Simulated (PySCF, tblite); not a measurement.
**C₂H₉GeNSi+ (doublet): geometry, infrared bands and EPR parameters**

What infrared bands and EPR parameters should C₂H₉GeNSi+ (doublet) (`C1[CH2][GeH2][SiH2][NH+]1`) show?

Computed with tblite 0.8.0 and PySCF 2.14.0, with density-fitted response routines of our own, on a single molecule in the gas phase. Atoms are numbered from 0 throughout.

## (1) The starting structure

14 atoms, charge 1, multiplicity 2; geometry from: force field or distance geometry start.

Bonds of the start (Å): C0–C1 1.48, C1–Ge2 1.94, Ge2–Si3 2.33, Si3–N4 1.77, N4–C0 1.37, C0–H5 1.13, C0–H6 1.12, C1–H7 1.11, C1–H8 1.10, Ge2–H9 1.53, Ge2–H10 1.53, Si3–H11 1.45, Si3–H12 1.44, N4–H13 1.04.

## (2) Optimising the geometry with GFN2-xTB

What the job is given:

```
{"job": {"kind": "relax", "xc": "GFN2-xTB", "basis": "xTB"}, "charge": 1, "multiplicity": 2}
C     -0.327700    -1.305900    -0.174500
C     -1.294300    -0.191100    -0.139200
Ge    -0.405700     1.475700     0.313900
Si     1.630500     0.491600    -0.241400
N      0.980100    -1.096700     0.184200
H     -0.393500    -1.771900    -1.196700
H     -0.752100    -2.103600     0.488900
H     -1.678100    -0.019900    -1.166400
H     -2.192300    -0.349200     0.479900
H     -0.771800     2.632900    -0.617200
H     -0.522400     1.794100     1.808300
H      2.640300     1.003000     0.671200
H      1.918600     0.688500    -1.634100
H      1.167800    -1.248000     1.201000
```

Launch:

```console
OMP_NUM_THREADS=1 python probes_run.py task.json out
```

The driver reads the jobs from task.json and runs them one after another.

What it wrote:

```text
step      E/eV     max force
  0    -407.49502    4.451
  1    -407.87804    1.195
  2    -407.95060    0.810
  3    -408.03113    0.453
  4    -408.06259    0.492
  5    -408.09170    0.416
  6    -408.10962    0.304
  7    -408.12545    0.284
  8    -408.13902    0.322
  9    -408.15462    0.414
 10    -408.17043    0.380
 11    -408.18156    0.258
 12    -408.18791    0.216
 13    -408.19406    0.209
 14    -408.19970    0.196
 15    -408.20324    0.149
 16    -408.20567    0.136
 17    -408.20804    0.161
 18    -408.21042    0.143
 19    -408.21252    0.147
 20    -408.21423    0.117
 21    -408.21568    0.110
 22    -408.21700    0.120
 23    -408.21829    0.095
 24    -408.21960    0.081
 25    -408.22056    0.095
 26    -408.22188    0.101
 27    -408.22286    0.079
 28    -408.22354    0.061
 29    -408.22405    0.052
 30    -408.22462    0.057
 31    -408.22524    0.068
 32    -408.22587    0.066
 33    -408.22659    0.068
 34    -408.22762    0.091
 35    -408.22913    0.103
 36    -408.23089    0.117
 37    -408.23238    0.121
 38    -408.23342    0.131
 39    -408.23466    0.134
 40    -408.23630    0.110
 41    -408.24025    0.093
 42    -408.24190    0.112
 43    -408.24373    0.148
 44    -408.24495    0.118
 45    -408.24631    0.084
 46    -408.24737    0.142
 47    -408.24817    0.123
 48    -408.24925    0.096
 49    -408.25085    0.155
 50    -408.25189    0.135
 51    -408.25352    0.110
 52    -408.25510    0.114
 53    -408.25710    0.141
 54    -408.25960    0.164
 55    -408.26284    0.167
 56    -408.26641    0.155
 57    -408.26960    0.197
 58    -408.25520    0.630
 59    -408.27487    0.210
 60    -408.27688    0.262
 61    -408.28056    0.120
 62    -408.28480    0.264
 63    -408.29155    0.163
 64    -408.29687    0.162
 65    -408.30278    0.175
 66    -408.30688    0.170
 67    -408.31411    0.151
 68    -408.32163    0.137
 69    -408.32503    0.114
 70    -408.32715    0.120
 71    -408.32935    0.182
 72    -408.33254    0.174
 73    -408.33688    0.191
 74    -408.34187    0.156
 75    -408.34581    0.131
 76    -408.34869    0.226
 77    -408.35194    0.181
 78    -408.35594    0.228
 79    -408.35886    0.104
 80    -408.36066    0.151
 81    -408.36201    0.111
 82    -408.36394    0.114
 83    -408.36645    0.144
 84    -408.37065    0.199
 85    -408.37487    0.200
 86    -408.37888    0.152
 87    -408.38248    0.112
 88    -408.38541    0.132
 89    -408.38800    0.104
 90    -408.38968    0.117
 91    -408.39082    0.100
 92    -408.39176    0.081
 93    -408.39232    0.057
 94    -408.39279    0.048
 95    -408.39314    0.044
 96    -408.39357    0.068
 97    -408.39430    0.087
 98    -408.39528    0.087
 99    -408.39613    0.068
100    -408.39670    0.045
101    -408.39706    0.041
102    -408.39729    0.038
103    -408.39746    0.035
104    -408.39763    0.031
105    -408.39784    0.040
106    -408.39812    0.043
107    -408.39842    0.036
108    -408.39871    0.038
109    -408.39900    0.040
110    -408.39934    0.042
111    -408.39976    0.046
112    -408.40016    0.043
113    -408.40047    0.041
114    -408.40069    0.044
115    -408.40084    0.029
116    -408.40092    0.022
117    -408.40098    0.015
118    -408.40103    0.011
119    -408.40107    0.012
120    -408.40110    0.008
```

Step by step: (not every step is listed)

```csv
step,energy from step 0 (eV),largest force (eV/Å)
0,0.0000,4.4509
1,-0.3830,1.1954
2,-0.4556,0.8104
3,-0.5361,0.4534
4,-0.5676,0.4919
5,-0.5967,0.4162
6,-0.6146,0.3042
7,-0.6304,0.2836
8,-0.6440,0.3225
18,-0.7154,0.1428
28,-0.7285,0.0611
38,-0.7384,0.1313
48,-0.7542,0.0963
58,-0.7602,0.6302
68,-0.8266,0.1375
78,-0.8609,0.2282
88,-0.8904,0.1316
98,-0.9003,0.0872
108,-0.9037,0.0376
115,-0.9058,0.0287
116,-0.9059,0.0218
117,-0.9060,0.0149
118,-0.9060,0.0112
119,-0.9060,0.0122
120,-0.9061,0.0078
```

Distances of close pairs at the start and the end, largest changes first:

```csv
bond,before (Å),after (Å),change (Å)
Ge2–Si3,2.329,2.536,+0.207
C0–N4,1.372,1.449,+0.077
C1–Ge2,1.942,2.016,+0.074
Si3–N4,1.768,1.708,-0.060
C0–C1,1.476,1.515,+0.039
N4–H13,1.045,1.012,-0.033
Si3–H12,1.436,1.467,+0.031
C0–H5,1.125,1.097,-0.028
```

The next job starts from the end point, and lists it.

## (3) Infrared spectrum with GFN2-xTB

What the job is given:

```
{"job": {"kind": "ir", "xc": "GFN2-xTB", "basis": "xTB"}, "charge": 1, "multiplicity": 2}
C     -0.433706    -1.305677     0.123250
C     -1.250833    -0.140843    -0.397030
Ge    -0.525212     1.563645     0.399191
Si     1.691780     0.496855    -0.214141
N      0.987319    -1.042343     0.016253
H     -0.673283    -2.214218    -0.442639
H     -0.687966    -1.505339     1.172807
H     -1.161052    -0.053507    -1.481479
H     -2.304003    -0.266652    -0.147303
H     -0.932461     2.822561    -0.331163
H     -0.795274     1.735421     1.880629
H      2.780314     0.808130     0.701417
H      1.756570     0.933916    -1.612678
H      1.547130    -1.832421     0.310719
```

What it wrote:

```text
mode    cm-1     km/mol
  1     107.3      2.51
  2     178.7      1.94
  3     193.3      0.44
  4     242.5     12.17
  5     273.3      4.66
  6     351.2      4.04
  7     417.5     30.23
  8     440.7     78.13
  9     466.8     53.82
 10     478.3    152.08
 11     507.8     12.90
 12     559.5     19.62
 13     604.1     32.64
 14     712.5    162.94
 15     750.3    127.95
 16     790.9    106.15
 17     810.0     85.24
 18     915.5     14.00
 19     969.6      7.89
 20    1091.7     35.28
 21    1120.4      2.76
 22    1150.4     42.02
 23    1200.1      5.97
 24    1251.2     50.25
 25    1334.5      7.39
 26    1408.4      8.48
 27    1446.7     45.75
 28    1866.4    105.30
 29    1964.0    338.56
 30    2205.5     91.47
 31    2314.4    152.39
 32    2888.6      6.47
 33    2923.9      1.58
 34    2960.4      8.04
 35    2986.6      0.48
 36    3398.4     50.45
```

The strongest bands and the atoms that carry them (share of the mass-weighted mode):

```csv
cm⁻¹,km/mol,atoms
478,152.1,"H9 42 %, H10 30 %"
712,162.9,"H12 46 %, H11 46 %"
750,128.0,"H8 30 %, C1 21 %, H7 19 %"
791,106.2,"H10 42 %, H9 39 %"
1866,105.3,"H10 64 %, H9 35 %"
1964,338.6,"H9 63 %, H10 35 %"
2206,91.5,H12 96 %
2314,152.4,H11 96 %
```

## (4) EPR parameters: B3LYP/def2-TZVP-core+pcH-1

The job, as its differences from that of step 3:

```diff
@@ -1,2 +1,2 @@
-{"job": {"kind": "ir", "xc": "GFN2-xTB", "basis": "xTB"}, "charge": 1, "multiplicity": 2}
+{"job": {"kind": "epr", "basis": "pcH-1"}, "charge": 1, "multiplicity": 2}
 C     -0.433706    -1.305677     0.123250
```

Method: UKS B3LYP, def2-TZVP-core on Ge, pcH-1 on C H N Si, non-relativistic, mean-field spin-orbit, GIAO.

What it wrote:

```text
UKS, coarse grid
  cycle   1  E = -2502.56262339  |g| = 1.35e+00
  cycle   2  E = -2502.38984630  |g| = 1.06e+00
  cycle   3  E = -2502.53364250  |g| = 5.80e-01
  cycle   4  E = -2502.64231262  |g| = 2.53e-01
  cycle   5  E = -2502.67067507  |g| = 3.85e-02
  cycle   6  E = -2502.67122537  |g| = 1.89e-02
  cycle   7  E = -2502.67140417  |g| = 4.28e-03
  cycle   8  E = -2502.67141868  |g| = 1.80e-03
  cycle   9  E = -2502.67142114  |g| = 8.47e-04
UKS, final grid
  cycle   1  E = -2502.67144078  |g| = 1.26e-03
  cycle   2  E = -2502.67143700  |g| = 3.17e-03
  cycle   3  E = -2502.67144166  |g| = 2.19e-04
  cycle   4  E = -2502.67144168  |g| = 1.64e-04
  cycle   5  E = -2502.67144170  |g| = 7.03e-05
  cycle   6  E = -2502.67144170  |g| = 2.79e-05
E = -2502.67144170 Eh   <S^2> = 0.7554 (exact 0.7500)
g shifts (ppm)      1          2          3
  rmc          -179       -179       -179
  gc             20         29         14
  oz_so        2096      13566      29955
  total        1938      13417      29793
hyperfine (MHz)  atom isotope    a_iso     a_fc   dipolar eigenvalues
    0   13C     -15.07     -15.10     -4.18     -2.10      6.27
    1   13C      17.03      16.83     -7.50     -6.02     13.52
    2  73Ge      -1.95      -2.49    -29.66     14.24     15.42
    3  29Si      22.27      22.17    -38.78     16.69     22.08
    4   14N      17.81      17.84    -20.17    -19.97     40.15
    5    1H     114.04     114.03     -5.46     -3.37      8.83
    6    1H     108.30     108.26     -4.17     -1.61      5.79
    7    1H       2.73       2.67     -2.40     -0.80      3.20
    8    1H      25.50      25.52     -4.10     -1.23      5.33
    9    1H       5.41       5.31     -4.22      0.00      4.22
   10    1H       3.24       3.14     -3.82     -0.17      3.99
   11    1H     -14.13     -14.12     -4.04     -1.27      5.30
   12    1H     163.75     163.75     -3.51     -1.61      5.12
   13    1H     -25.45     -25.47    -23.61     -6.53     30.14
```

It took 2.4 min on 1 thread of Arm Neoverse V2, shared host; peak memory 1.1 GiB.

Principal g values 2.00426, 2.01574, 2.03211; g(iso) = 2.01737, against 2.00232 for a free electron.

Hyperfine couplings; where a row names several nuclei, a(iso) is their mean (it holds for fast rotation or exchange) and the dipolar term the largest among them:

```csv
nuclei,isotope,a(iso) (MHz),"a(iso) (G, at g = 2.0023)",largest dipolar term (MHz)
"H5, H6",1H,111.2,39.7,8.8
"H11, H12",1H,74.8,26.7,5.3
H13,1H,-25.4,-9.1,30.1
Si3,29Si,22.3,7.9,-38.8
N4,14N,17.8,6.4,40.1
C1,13C,17.0,6.1,13.5
C0,13C,-15.1,-5.4,6.3
"H7, H8",1H,14.1,5.0,5.3
"H9, H10",1H,4.3,1.5,-4.2
Ge2,73Ge,-2.0,-0.7,-29.7
```

Mulliken spin populations:

C0 -0.02; C1 0.06; Ge2 0.31; Si3 0.08; N4 0.41; H5 0.04; H6 0.04; H7 0.00; H8 0.01; H9 0.00; H10 0.00; H11 -0.01; H12 0.09; H13 -0.01

In first order the couplings over 0.8 MHz of 1H, 14N give 486 distinct lines over 167.7 G, if the averaged nuclei exchange fast; the same motion can average rows kept apart here too.

The fields below are evaluated on a grid from the run's orbitals.

ELF in a plane through or near 6 of the atoms.

Values, 10 rows by 14 columns:
```
0.00 0.00 0.00 0.00 0.00 0.00 0.00 0.00 0.00 0.00 0.00 0.00 0.00 0.00
0.00 0.00 0.00 0.00 0.00 0.04 0.15 0.06 0.00 0.00 0.00 0.00 0.00 0.00
0.00 0.00 0.00 0.00 0.02 0.51 0.90 0.63 0.06 0.00 0.00 0.00 0.00 0.00
0.00 0.00 0.00 0.01 0.07 0.23 0.51 0.08 0.38 0.52 0.32 0.00 0.00 0.00
0.00 0.00 0.03 0.14 0.38 0.87 0.48 0.70 0.35 0.70 0.11 0.00 0.00 0.00
0.00 0.06 0.96 0.99 0.40 0.28 0.55 0.41 0.46 0.84 0.93 0.30 0.00 0.00
0.00 0.03 0.91 0.99 0.74 0.37 0.74 0.22 0.57 0.71 0.96 0.26 0.00 0.00
0.00 0.00 0.00 0.04 0.02 0.03 0.81 1.00 0.84 0.01 0.00 0.00 0.00 0.00
0.00 0.00 0.00 0.00 0.00 0.00 0.05 0.40 0.07 0.00 0.00 0.00 0.00 0.00
0.00 0.00 0.00 0.00 0.00 0.00 0.00 0.00 0.00 0.00 0.00 0.00 0.00 0.00
```
The map spans 10.9 Å across and 10.8 Å up, centred on the molecule. Atoms in the plane (x, y in Å): C1 (0.1, -1.3), Si3 (-0.4, 1.7), N4 (1.1, 0.9), H5 (2.2, -0.8), H8 (0.1, -2.3), H9 (-2.9, -0.8).

On the surface of density 0.002 e/bohr³ the electrostatic potential runs from 3.89 to 6.20 V.

The spin density lies nearest to N4 31 %; Ge2 20 %; Si3 13 %; H12 8 %.

## (5) Outcome

| quantity | value |
| --- | --- |
| strongest single infrared mode (GFN2-xTB) | 1964 cm⁻¹, 339 km/mol |
| zero-point energy (GFN2-xTB) | 61.9 kcal/mol |
| g(iso) (B3LYP) | 2.01737 |
| ⟨S²⟩ | 0.755 (exact 0.75) |
| largest a(iso) (averaged by class) | 1H on H5, H6, 111.2 MHz |

In words: Relaxing lowered the energy by 0.906 eV in 120 steps; the close pair that moved most is Ge2–Si3, from 2.329 to 2.536 Å. All 36 modes are real, so the xTB geometry is a minimum. The strongest single mode, at 1964 cm⁻¹, moves mainly H9 and H10. Unscaled tight-binding wavenumbers are off by several per cent, some by more. Its intensities can rank the bands wrongly. The largest spin populations lie on N4 (0.41 e), Ge2 (0.31 e). The isotropic g lies 15.0 ppt above the free-electron value. The hyperfine terms hold no scalar relativity, which the heavier nuclei need. These values are for one conformer; the search (at its own cheap level) found 1 more, at 1.33 kcal/mol, and measured spectra average over such forms.
